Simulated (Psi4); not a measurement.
# Li4H4 ((LiH)4 ring) at CCSD/def2-SVPD

Aim: the vertical ionisation energy of Li4H4 ((LiH)4 ring) at CCSD/def2-SVPD, from 2 runs. 

The results are computed with Psi4 1.11.

## (1) The structure to begin with

The species is Li4H4 (8 atoms), meant as a singlet with charge 0. The shape comes from GFN2-xTB, which is rough for such elements, and wasn't checked as a minimum.

Bond lengths: Li1–H2 1.576 Å, H2–Li3 1.563 Å, Li3–H4 1.557 Å, H4–Li5 1.599 Å, Li5–H6 1.575 Å, H6–Li7 1.563 Å, Li1–H8 1.599 Å, Li7–H8 1.560 Å. Angles: Li1–H2–Li3 134.5°, Li3–H4–Li5 101.7°, Li5–H6–Li7 134.1°, Li1–H8–Li7 101.4°, H2–Li1–H8 124.9°, H2–Li3–H4 142.2°, H4–Li5–H6 125.0°, H6–Li7–H8 141.8°.

## (2) The energy at CCSD/def2-SVPD

The input, h4li4.py:

```python
import psi4

psi4.set_memory('1600 MB')
psi4.set_num_threads(1)
psi4.set_output_file('run.log', False)

mol = psi4.geometry("""
0 1
Li
H 1 1.575991
Li 2 1.563246 1 134.49832
H 3 1.557332 2 142.18426 1 82.91046
Li 4 1.598917 3 101.68372 2 -61.75169
H 5 1.574961 4 125.02963 3 -23.23819
Li 6 1.563212 5 134.0896 4 18.97526
H 7 1.560078 6 141.7916 5 84.76647
symmetry c1
""")

psi4.set_options({
    'basis': 'def2-SVPD',
    'puream': True,
    'e_convergence': 1e-09,
    'd_convergence': 1e-08,
    'scf_type': 'pk',
    'num_frozen_docc': 0,
})

E, wfn = psi4.energy('ccsd', molecule=mol, return_wfn=True)
print(f'total energy {E:.8f} hartree = {E * 27.211386:.5f} eV')
for k, v in sorted(psi4.core.scalar_variables().items()):
    print(f'{k:45s} {v:18.10f}')
```

Run with:

```
$ python h4li4.py
```

run.log:

```text
[...]
  Running in c1 symmetry.
[...]
  Nuclear repulsion =   22.743852970069007
[...]
  Multiplicity = 1
[...]
  Nalpha       = 8
  Nbeta        = 8
[...]
    Number of basis functions: 80
[...]
   @RHF iter   1:   -32.06887891357040   -8.64772e-01   2.17444e-03 DIIS/ADIIS
[...]
   @RHF iter   8:   -32.09776459233854   -1.65130e-11   4.59031e-09 DIIS
[...]
    Orbital Energies [Eh]
    ---------------------
    Doubly Occupied:
       1A     -2.382896     2A     -2.382737     3A     -2.376261
       4A     -2.376160     5A     -0.403037     6A     -0.375067
       7A     -0.354478     8A     -0.354015
[...]
  @RHF Final Energy:   -32.09776459233854
   => Energetics <=
    Nuclear Repulsion Energy =             22.7438529700690069
    One-Electron Energy =                 -87.6739348064482726
    Two-Electron Energy =                  32.8323172440407234
    Total Energy =                        -32.0977645923385353
[...]
 Multipole Moments:
 ------------------------------------------------------------------------------------
     Multipole            Electronic (a.u.)      Nuclear  (a.u.)        Total (a.u.)
 ------------------------------------------------------------------------------------
 L = 1.  Multiply by 2.5417464519 to convert [e a0] to [Debye]
 Dipole X            :         -0.0458419            0.0546834            0.0088415
 Dipole Y            :         -0.0049877            0.0145473            0.0095595
 Dipole Z            :          0.0351343           -0.0231970            0.0119373
 Magnitude           :                                                    0.0176651
[...]
      * MP2 total energy                      =  -32.213723688500693
[...]
      * CCSD total energy                     =  -32.247274169833254
```

On the terminal:

```text
total energy -32.24727417 hartree = -877.49302 eV
CC D1 DIAGNOSTIC                                    0.0107025054
CC D2 DIAGNOSTIC                                    0.1501363074
CC NEW D1 DIAGNOSTIC                                0.0107025054
CC T1 DIAGNOSTIC                                    0.0044243226
CCSD CORRELATION ENERGY                            -0.1495095775
CCSD DOUBLES ENERGY                                -0.1495095775
CCSD ITERATIONS                                    16.0000000000
CCSD OPPOSITE-SPIN CORRELATION ENERGY              -0.1437208581
CCSD SAME-SPIN CORRELATION ENERGY                  -0.0057887194
CCSD SINGLES ENERGY                                 0.0000000000
CCSD TOTAL ENERGY                                 -32.2472741698
CURRENT CORRELATION ENERGY                         -0.1495095775
CURRENT ENERGY                                    -32.2472741698
CURRENT REFERENCE ENERGY                          -32.0977645923
DD SOLVATION ENERGY                                 0.0000000000
HF KINETIC ENERGY                                  32.4645401139
HF POTENTIAL ENERGY                               -64.5623047063
HF TOTAL ENERGY                                   -32.0977645923
HF VIRIAL RATIO                                     1.9887022727
MP2 CORRELATION ENERGY                             -0.1159590962
MP2 DOUBLES ENERGY                                 -0.1159590962
MP2 OPPOSITE-SPIN CORRELATION ENERGY               -0.1111346943
MP2 SAME-SPIN CORRELATION ENERGY                   -0.0048244018
MP2 SINGLES ENERGY                                 -0.0000000000
MP2 TOTAL ENERGY                                  -32.2137236885
NUCLEAR REPULSION ENERGY                           22.7438529701
ONE-ELECTRON ENERGY                               -87.6739348064
PCM POLARIZATION ENERGY                             0.0000000000
PE ENERGY                                           0.0000000000
SCF ITERATION ENERGY                              -32.0977645923
SCF ITERATIONS                                      8.0000000000
SCF TOTAL ENERGY                                  -32.0977645923
TWO-ELECTRON ENERGY                                32.8323172440
```

Run time: 16 s. Hardware: 1 thread of Intel Xeon Platinum 8488C (Sapphire Rapids), shared host; peak memory 0.62 GiB.

## (3) The doublet cation

The input, h4li4.in:

```
memory 1.6 GB

molecule system {
  1 2
  Li    -1.115520     0.420030     1.699040
  H     -1.201690     1.151130     0.305550
  Li    -0.324680     1.149850    -0.988510
  H     -0.071580     0.353000    -2.302380
  Li     0.409450    -1.062390    -1.735090
  H      1.040870    -1.298550    -0.311700
  Li     1.052250    -0.483230     1.022000
  H      0.210880    -0.229830     2.311080
  symmetry c1
  no_reorient
  no_com
}

set {
  basis           def2-SVPD
  reference       uhf
  puream          true
  e_convergence   1e-09
  d_convergence   1e-08
  scf_type        pk
  num_frozen_docc 0
  maxiter         200
}

E = energy("ccsd")
```

Run with:

```
$ psi4 h4li4.in h4li4.out -n 1
```

h4li4.out:

```text
[...]
  Running in c1 symmetry.
[...]
  Nuclear repulsion =   22.743850395471188
[...]
  Multiplicity = 2
[...]
  Nalpha       = 8
  Nbeta        = 7
[...]
    Number of basis functions: 80
[...]
   @UHF iter   1:   -31.74900461733626   -5.44897e-01   1.51405e-03 ADIIS/DIIS
[...]
   @UHF iter  21:   -31.76958930647663   -4.91696e-12   2.29444e-09 DIIS
[...]
   @S^2 Observed:                8.097445801E-01
[...]
    Orbital Energies [Eh]
    ---------------------
    Alpha Occupied:
       1A     -2.594917     2A     -2.593310     3A     -2.591907
       4A     -2.590409     5A     -0.685232     6A     -0.683211
       7A     -0.595199     8A     -0.568320
    Alpha Virtual:
       9A     -0.114189    10A     -0.089776    11A     -0.081371
      12A     -0.068522    13A     -0.065380    14A     -0.064048
      15A     -0.058724    16A     -0.042457    17A     -0.026693
      18A     -0.015540    19A     -0.010748    20A     -0.008132
      21A     -0.004151    22A     -0.000102    23A      0.000630
      24A      0.005024    25A      0.007078    26A      0.014332
[...]
  @UHF Final Energy:   -31.76958930647663
   => Energetics <=
    Nuclear Repulsion Energy =             22.7438503954711884
    One-Electron Energy =                 -84.2131193601158543
    Two-Electron Energy =                  29.6996796581680371
    Total Energy =                        -31.7695893064766324
  UHF NO Occupations:
  HONO-2 :    6  A 1.9945301
  HONO-1 :    7  A 1.9767545
[...]
 Multipole Moments:
 ------------------------------------------------------------------------------------
     Multipole            Electronic (a.u.)      Nuclear  (a.u.)        Total (a.u.)
 ------------------------------------------------------------------------------------
 L = 1.  Multiply by 2.5417464519 to convert [e a0] to [Debye]
 Dipole X            :          0.0160996            0.0812204            0.0973200
 Dipole Y            :         -0.0502567            0.0917084            0.0414517
 Dipole Z            :         -0.0087594           -0.0096943           -0.0184537
 Magnitude           :                                                    0.1073777
[...]
      * MP2 total energy                      =  -31.873667342845842
[...]
      * CCSD total energy                     =  -31.908713225264353
[...]
```

Wall time 1.9 min (1 thread of Intel Xeon Platinum 8488C (Sapphire Rapids), shared host); peak memory 0.65 GiB.

## (4) Results

Level: CCSD/def2-SVPD.

| quantity | value |
| --- | --- |
| singlet Li4H4: total energy | -32.24727 Eh |
| singlet Li4H4: HOMO energy (Hartree–Fock orbitals) | -9.63 eV |
| singlet Li4H4: LUMO energy (Hartree–Fock orbitals) | 0.70 eV |
| singlet Li4H4: HOMO–LUMO gap (Hartree–Fock orbitals) | 10.33 eV |
| singlet Li4H4: correlation energy | -149.5 mEh |
| singlet Li4H4: T1 diagnostic | 0.004 |
| doublet cation: total energy | -31.90871 Eh |
| doublet cation: HOMO energy (Hartree–Fock orbitals) (highest over α and β) | -12.01 eV |
| doublet cation: LUMO energy (Hartree–Fock orbitals) (lowest over α and β) | -8.33 eV |
| doublet cation: correlation energy | -139.1 mEh |
| doublet cation: ⟨S²⟩ of the reference determinant | 0.810 |
| doublet cation: T1 diagnostic | 0.079 |
| vertical ionisation energy (to the doublet cation) | 9.213 eV |

**Reading.** Removing an electron at fixed nuclei costs 9.21 eV (212 kcal/mol). The T1 diagnostic (doublet cation) of 0.079 is above the customary mark for such species, so a single reference may not serve.
